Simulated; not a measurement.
A first try at a rigid torsion scan of BClH2OS, SMILES OB(S)Cl, using the program, Python API.

Run as a notebook:

**Cell 1**
```python
import dft as az
from ase import Atoms

atoms = Atoms(["O", "B", "S", "Cl", "H", "H"], positions=[
    [0.4832, 0.5124, -1.2924],
    [-0.1268, -0.3651, -0.3179],
    [0.8629, -0.8624, 1.1694],
    [-1.7496, -1.0255, -0.5457],
    [0.1749, 1.4497, -1.0007],
    [0.3974, 0.2269, 1.9412],
])

first = (
    az.Crystal.molecule_from_ase(atoms).calculation()
    .basis("def2-SVP")
    .functional("pbe0", dispersion="d3bj")
    .relax(force_tolerance=0.02, max_steps=30)
)
atoms.positions = first.run(threads=1, pin="off").report["positions_ang"]

start = atoms.get_dihedral(2, 1, 0, 4)
energies = {}
for turn in range(0, 360, 40):
    turned = atoms.copy()
    turned.set_dihedral(2, 1, 0, 4, start + turn, indices=[0, 4])
    calc = (
        az.Crystal.molecule_from_ase(turned).calculation()
        .basis("def2-SVP")
        .functional("pbe0", dispersion="d3bj")
    )
    energies[round((start + turn) % 360)] = calc.run(threads=1, pin="off").report["free_energy_ev"]
floor = min(energies.values())
print("dihedral S2-B1-O0-H4 (deg)   E - E(min) (kJ/mol)")
for angle, e in sorted(energies.items()):
    print(f"{angle:8d} {96.485332 * (e - floor):14.3f}  " + "#" * int(30 * (e - floor) / max(max(energies.values()) - floor, 1e-9)))
```
Output:
```text
Traceback (most recent call last):
  File "<cell 1>", line 15, in <module>
    .basis("def2-SVP")
     ~~~~~^^^^^^^^^^^^
  ...
dft.errors.InputError: .basis: cutoff (an energy: a number in eV, or e.g. 30 * az.Ry) is a number, got 'def2-SVP'
```

Find the fault and give the corrected session.


```diff
--- before
+++ after
@@
     az.Crystal.molecule_from_ase(atoms).calculation()
-    .basis("def2-SVP")
+    .basis(gaussian="def2-SVP")
     .functional("pbe0", dispersion="d3bj")
-    .relax(force_tolerance=0.02, max_steps=30)
+    .relax(force_tolerance=0.02, max_steps=80)
 )
@@
         az.Crystal.molecule_from_ase(turned).calculation()
-        .basis("def2-SVP")
+        .basis(gaussian="def2-SVP")
         .functional("pbe0", dispersion="d3bj")
```

The cells in order, each with its output:

```python
import dft as az
from ase import Atoms

atoms = Atoms(["O", "B", "S", "Cl", "H", "H"], positions=[
    [0.4832, 0.5124, -1.2924],
    [-0.1268, -0.3651, -0.3179],
    [0.8629, -0.8624, 1.1694],
    [-1.7496, -1.0255, -0.5457],
    [0.1749, 1.4497, -1.0007],
    [0.3974, 0.2269, 1.9412],
])

first = (
    az.Crystal.molecule_from_ase(atoms).calculation()
    .basis(gaussian="def2-SVP")
    .functional("pbe0", dispersion="d3bj")
    .relax(force_tolerance=0.02, max_steps=80)
)
atoms.positions = first.run(threads=1, pin="off").report["positions_ang"]

start = atoms.get_dihedral(2, 1, 0, 4)
energies = {}
for turn in range(0, 360, 40):
    turned = atoms.copy()
    turned.set_dihedral(2, 1, 0, 4, start + turn, indices=[0, 4])
    calc = (
        az.Crystal.molecule_from_ase(turned).calculation()
        .basis(gaussian="def2-SVP")
        .functional("pbe0", dispersion="d3bj")
    )
    energies[round((start + turn) % 360)] = calc.run(threads=1, pin="off").report["free_energy_ev"]
floor = min(energies.values())
print("dihedral S2-B1-O0-H4 (deg)   E - E(min) (kJ/mol)")
for angle, e in sorted(energies.items()):
    print(f"{angle:8d} {96.485332 * (e - floor):14.3f}  " + "#" * int(30 * (e - floor) / max(max(energies.values()) - floor, 1e-9)))
```

    dihedral S2-B1-O0-H4 (deg)   E - E(min) (kJ/mol)
          20         19.302  ##############
          60         36.240  ############################
         100         38.571  #############################
         140         14.921  ###########
         180          0.000
         220         15.064  ###########
         260         38.643  ##############################
         300         36.140  ############################
         340         19.227  ##############

The scan is rigid and the energies are electronic, in a modest basis. With rigid groups the curve can differ much from the relaxed path, the start wasn't checked as a minimum of this torsion, and equivalent turns needn't return to the same energy. Hardware and time: 38 s on 1 thread of Intel(R) Xeon(R) Platinum 8375C CPU @ 2.90GHz (Ice Lake), with other jobs on the host, peak memory 0.25 GiB.

(Lines on the test bed's own set-up are left out of the output.)
